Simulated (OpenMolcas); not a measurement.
# Pt⁶⁺ among point charges: CASSCF and CASPT2 levels and susceptibility, part 2 of 2

Aim: the splitting of the states of Pt⁶⁺ in the field of 6 point charges, its lowest levels with spin-orbit coupling and its magnetic susceptibility.

OpenMolcas 26.06; ANO-RCC-VDZP, DKH2, active space 4 electrons in 5 orbitals (5d), orbitals: per spin and parity. Surroundings: 6 point charges of -1.7 e arranged as a tetragonal octahedron (D4h), 1.92 Å from the ion, with the axial distance 2.035 Å.

## 7. CASPT2: IPEA 0.25, imaginary shift 0.1 (closed shells correlated: 5s 5p)

File a.inp:

```
>>> COPY JOB001 $Project.JobIph
&CASPT2
Multistate=5 1 2 3 4 5
NoMult
Frozen=14 16
IPEA=0.25
Imaginary=0.1
MaxIter=60
WThr=0.0 0.3 0.05
PrWF=0.5
NoMix
>>> COPY JOB002 $Project.JobIph
&CASPT2
Multistate=45 1 2 3 4 5 6 7 8 9 10 11 12 13 14 15 16 17 18 19 20 21 22
23 24 25 26 27 28 29 30 31 32 33 34 35 36 37 38 39 40 41 42 43 44 45
NoMult
Frozen=14 16
IPEA=0.25
Imaginary=0.1
MaxIter=60
WThr=0.0 0.3 0.05
PrWF=0.5
NoMix
>>> COPY JOB003 $Project.JobIph
&CASPT2
Multistate=50 1 2 3 4 5 6 7 8 9 10 11 12 13 14 15 16 17 18 19 20 21 22
23 24 25 26 27 28 29 30 31 32 33 34 35 36 37 38 39 40 41 42 43 44 45 46
47 48 49 50
NoMult
Frozen=14 16
IPEA=0.25
Imaginary=0.1
MaxIter=60
WThr=0.0 0.3 0.05
PrWF=0.5
NoMix
```

The log of the run:

```text
Orbital specifications:
      -----------------------

      Symmetry species                           1   2
                                                ag  au
      Frozen orbitals                           14  16
      Inactive orbitals                          1   3
      Active orbitals                            5   0
      Secondary orbitals                         7  13
      Deleted orbitals                           0   0
      Number of basis functions                 27  32
Type of calculation                        SS-CASPT2
      Fock operator                              state-specific
      IPEA shift                                 0.25
      Real shift                                 0.00
      Imaginary shift                            0.10
      The input orbitals will be transformed to quasi-canonical
Reference energy:      -18404.0793504520
      E2 (Non-variational):      -0.1550425291
      Shift correction:          -0.0000527306
      E2 (Variational):          -0.1550952597
      Total energy:          -18404.2344457117
      Residual norm:              0.0000006201
      Reference weight:           0.97295
      Contributions to the CASPT2 correlation energy
      Active & Virtual Only:         -0.0206042636
      One Inactive Excited:          -0.0783495642
      Two Inactive Excited:          -0.0560887013
Reference energy:      -18404.0648194463
      E2 (Non-variational):      -0.1549711637
      Shift correction:          -0.0000526725
      E2 (Variational):          -0.1550238361
      Total energy:          -18404.2198432825
      Residual norm:              0.0000006276
      Reference weight:           0.97297
      Contributions to the CASPT2 correlation energy
      Active & Virtual Only:         -0.0205465583
      One Inactive Excited:          -0.0783315864
      Two Inactive Excited:          -0.0560930190
::    CASPT2 Root  1     Total energy: -18404.23444571
::    CASPT2 Root  2     Total energy: -18404.21984328
::    CASPT2 Root  3     Total energy: -18404.20477838
::    CASPT2 Root  4     Total energy: -18404.19737896
::    CASPT2 Root  5     Total energy: -18404.19737896
Orbital specifications:
      -----------------------

      Symmetry species                           1   2
                                                ag  au
      Frozen orbitals                           14  16
      Inactive orbitals                          1   3
      Active orbitals                            5   0
      Secondary orbitals                         7  13
      Deleted orbitals                           0   0
      Number of basis functions                 27  32
Type of calculation                        SS-CASPT2
      Fock operator                              state-specific
      IPEA shift                                 0.25
      Real shift                                 0.00
      Imaginary shift                            0.10
      The input orbitals will be transformed to quasi-canonical
Reference energy:      -18403.9942112438
      E2 (Non-variational):      -0.1578884423
      Shift correction:          -0.0000561618
      E2 (Variational):          -0.1579446041
      Total energy:          -18404.1521558479
      Residual norm:              0.0000002319
      Reference weight:           0.97241
      Contributions to the CASPT2 correlation energy
      Active & Virtual Only:         -0.0221386386
      One Inactive Excited:          -0.0796439336
      Two Inactive Excited:          -0.0561058701
Reference energy:      -18403.9942112437
      E2 (Non-variational):      -0.1578884490
      Shift correction:          -0.0000561618
      E2 (Variational):          -0.1579446108
      Total energy:          -18404.1521558546
      Residual norm:              0.0000002319
      Reference weight:           0.97241
      Contributions to the CASPT2 correlation energy
      Active & Virtual Only:         -0.0221386458
      One Inactive Excited:          -0.0796439332
      Two Inactive Excited:          -0.0561058701
::    CASPT2 Root  1     Total energy: -18404.15215585
::    CASPT2 Root  2     Total energy: -18404.15215585
::    CASPT2 Root  3     Total energy: -18404.14746564
::    CASPT2 Root  4     Total energy: -18404.13722552
::    CASPT2 Root  5     Total energy: -18404.13146558
::    CASPT2 Root  6     Total energy: -18404.13452931
::    CASPT2 Root  7     Total energy: -18404.12976171
::    CASPT2 Root  8     Total energy: -18404.12976171
::    CASPT2 Root  9     Total energy: -18404.12930485
::    CASPT2 Root 10     Total energy: -18404.12930487
::    CASPT2 Root 11     Total energy: -18404.12483578
::    CASPT2 Root 12     Total energy: -18404.12378702
::    CASPT2 Root 13     Total energy: -18404.11676476
::    CASPT2 Root 14     Total energy: -18404.10875517
::    CASPT2 Root 15     Total energy: -18404.10525321
::    CASPT2 Root 16     Total energy: -18404.10525322
::    CASPT2 Root 17     Total energy: -18404.10717056
::    CASPT2 Root 18     Total energy: -18404.10738536
::    CASPT2 Root 19     Total energy: -18404.10319046
::    CASPT2 Root 20     Total energy: -18404.10018218
::    CASPT2 Root 21     Total energy: -18404.10018219
::    CASPT2 Root 22     Total energy: -18404.10189360
::    CASPT2 Root 23     Total energy: -18404.10189360
::    CASPT2 Root 24     Total energy: -18404.09188428
::    CASPT2 Root 25     Total energy: -18404.08423949
::    CASPT2 Root 26     Total energy: -18404.08423950
::    CASPT2 Root 27     Total energy: -18404.08165103
::    CASPT2 Root 28     Total energy: -18404.08387553
::    CASPT2 Root 29     Total energy: -18404.07642320
::    CASPT2 Root 30     Total energy: -18404.07642321
Orbital specifications:
      -----------------------

      Symmetry species                           1   2
                                                ag  au
      Frozen orbitals                           14  16
      Inactive orbitals                          1   3
      Active orbitals                            5   0
      Secondary orbitals                         7  13
      Deleted orbitals                           0   0
      Number of basis functions                 27  32
Type of calculation                        SS-CASPT2
      Fock operator                              state-specific
      IPEA shift                                 0.25
      Real shift                                 0.00
      Imaginary shift                            0.10
      The input orbitals will be transformed to quasi-canonical
Reference energy:      -18403.9460002238
      E2 (Non-variational):      -0.1606020131
      Shift correction:          -0.0000555959
      E2 (Variational):          -0.1606576089
      Total energy:          -18404.1066578327
      Residual norm:              0.0000001464
      Reference weight:           0.97192
      Contributions to the CASPT2 correlation energy
      Active & Virtual Only:         -0.0216680666
      One Inactive Excited:          -0.0837194200
      Two Inactive Excited:          -0.0552145265
Reference energy:      -18403.9460002238
      E2 (Non-variational):      -0.1606020170
      Shift correction:          -0.0000555959
      E2 (Variational):          -0.1606576128
      Total energy:          -18404.1066578366
      Residual norm:              0.0000001464
      Reference weight:           0.97192
      Contributions to the CASPT2 correlation energy
      Active & Virtual Only:         -0.0216680691
      One Inactive Excited:          -0.0837194213
      Two Inactive Excited:          -0.0552145265
::    CASPT2 Root  1     Total energy: -18404.10665783
::    CASPT2 Root  2     Total energy: -18404.10665784
::    CASPT2 Root  3     Total energy: -18404.10477081
::    CASPT2 Root  4     Total energy: -18404.10036909
::    CASPT2 Root  5     Total energy: -18404.10187543
::    CASPT2 Root  6     Total energy: -18404.08967310
::    CASPT2 Root  7     Total energy: -18404.08967310
::    CASPT2 Root  8     Total energy: -18404.09175606
::    CASPT2 Root  9     Total energy: -18404.08514149
::    CASPT2 Root 10     Total energy: -18404.08439182
::    CASPT2 Root 11     Total energy: -18404.08187475
::    CASPT2 Root 12     Total energy: -18404.08050003
::    CASPT2 Root 13     Total energy: -18404.08050003
::    CASPT2 Root 14     Total energy: -18404.06763701
::    CASPT2 Root 15     Total energy: -18404.06216412
::    CASPT2 Root 16     Total energy: -18404.05946823
::    CASPT2 Root 17     Total energy: -18404.05946823
::    CASPT2 Root 18     Total energy: -18404.06775051
::    CASPT2 Root 19     Total energy: -18404.06036091
::    CASPT2 Root 20     Total energy: -18404.05308677
::    CASPT2 Root 21     Total energy: -18404.04817733
::    CASPT2 Root 22     Total energy: -18404.03944679
::    CASPT2 Root 23     Total energy: -18404.03851415
::    CASPT2 Root 24     Total energy: -18404.03851415
::    CASPT2 Root 25     Total energy: -18404.03343440
::    CASPT2 Root 26     Total energy: -18404.03069762
::    CASPT2 Root 27     Total energy: -18404.03069762
::    CASPT2 Root 28     Total energy: -18404.02340744
::    CASPT2 Root 29     Total energy: -18404.02340744
::    CASPT2 Root 30     Total energy: -18404.02409962
```

This run took 11 s in all on 1 thread of Intel Xeon Platinum 8259CL at 2.50GHz (Skylake/Cascade Lake), shared host.

SS-CASPT2: lowest energy less the reference's lowest, -0.1551 hartree; reference weights 0.964 to 0.973.

Spin-free states, with their symmetry labels:

| state | degeneracy | E (cm-1) | free-ion L (%) |
| --- | --- | --- | --- |
| 5B1 | 1 | 0 | D (100) |
| 5A1 | 1 | 3205 | D (100) |
| 5B2 | 1 | 6511 | D (100) |
| 5E | 2 | 8135 | D (100) |
| 3E | 2 | 18061 | H (58) |
| 3A2 | 1 | 19090 | H (68) |
| 3B1 | 1 | 21337 | H (88) |
| 3A2 | 1 | 21929 | P (44) |
| 3A1 | 1 | 22602 | H (90) |
| 3E | 2 | 22975 | H (51) |
| 3E | 2 | 23076 | H (48) |
| 3B2 | 1 | 24057 | H (58) |
| 3B1 | 1 | 24287 | F (92) |
| 3A1 | 1 | 25828 | G (91) |
| 3A2 | 1 | 27586 | H (68) |
| 3B1 | 1 | 27887 | G (70) |
| 3B2 | 1 | 27934 | F (42) |
| 1E | 2 | 28046 | I (58) |
| 3E | 2 | 28354 | H (67) |
| 1A1 | 1 | 28460 | I (85) |
| 3A1 | 1 | 28807 | G (94) |
| 3E | 2 | 29092 | G (62) |
| 1B2 | 1 | 29096 | G (55) |
| 1B1 | 1 | 29426 | I (85) |

With spin-orbit coupling:

| E (cm-1) | Degeneracy | Label | 2S+1 | g |
| --- | --- | --- | --- | --- |
| 0 | 1 | A1 | 5 |  |
| 6960 | 1 | A2 | 5 |  |
| 8390 | 2 | E | 5 | 0.00 0.00 2.09 |
| 12760 | 1 | B1 | 5 |  |
| 13070 | 1 | A1 | 5 |  |
| 13820 | 2 | E | 5 | 0.00 0.00 1.02 |
| 15500 | 1 | B2 | 5 |  |
| 16940 | 1 | B1 | 5 |  |
| 18700 | 2 | E | 5 | 0.00 0.00 4.54 |
| 19100 | 1 | B2 | 5 |  |
| 19950 | 1 | A2 | 5 |  |
| 20290 | 2 | E | 5 | 0.00 0.00 2.73 |
| 20550 | 1 | A1 | 5 |  |
| 21130 | 1 | B2 | 3 |  |
| 21290 | 1 | A1 | 3 |  |
| 21450 | 1 | B1 | 3 |  |
| 21540 | 1 | A2 | 5 |  |
| 21680 | 2 | E | 5 | 0.00 0.00 0.57 |
| 22420 | 2 | E | 5 | 0.00 0.00 6.50 |
| 26370 | 1 | A1 | 5 |  |
| 29240 | 2 | E | 3 | 0.00 0.00 5.33 |
| 29760 | 1 | B2 | 3 |  |
| 29820 | 1 | A1 | 3 |  |
| 29960 | 1 | B1 | 3 |  |

Powder χT (cm³ K/mol): 0.00 at 2 K, 0.00 at 5 K, 0.00 at 10 K, 0.00 at 20 K, 0.01 at 50 K, 0.01 at 100 K, 0.02 at 150 K, 0.02 at 200 K, 0.03 at 250 K, 0.03 at 300 K.

## 8. The methods side by side

A. CASSCF
B. SS-CASPT2, IPEA 0.25, imaginary shift 0.1 (closed shells correlated: 5s 5p)

| method | ground state | first state of that spin (cm-1) | first gap with spin-orbit (cm-1) | χT at 300 K |
| --- | --- | --- | --- | --- |
| A | 5B1 | 5A1 3189 | 6531.6 | 0.04 |
| B | 5B1 | 5A1 3205 | 6962.2 | 0.03 |

## 9. What came out

What follows sums up all 2 parts.

| quantity | value |
| --- | --- |
| method | SS-CASPT2, IPEA 0.25, imaginary shift 0.1 (closed shells correlated: 5s 5p) |
| spin-free ground state | 5B1, 1-fold in its orbital part |
| first state of the same spin within the active space | 5A1 at 3200 cm⁻¹ |
| lowest level | 1-fold A1 |
| next level | 6962.2 cm⁻¹ |
| χT at 300 K | 0.03 cm³ K/mol |
| effective moment at 300 K | 0.52 μB |

Cost by method:

| method | time of its own steps | time with the reference |
| --- | --- | --- |
| A. CASSCF | 43 s | 43 s |
| B. SS-CASPT2, IPEA 0.25, imaginary shift 0.1, +5s 5p | 11 s | 53 s |

Times are of one thread on a shared host.

In words: The spin-free ground state (5B1) comes to 100 % from free-ion D terms and keeps the highest spin of the shell. χT at 300 K is 0.03, against 3.01 cm³ K/mol for the spin alone, so spin-orbit coupling lowers it. An active space of the d shell alone favours high spin; real ions in strong fields can be low spin. The field of point charges can differ much from that of real complexes. With metal d orbitals alone active, the gaps between spin states are rough; where two lie within a few thousand cm-1, their order is open. This is an electrostatic model: the charges have no orbitals.
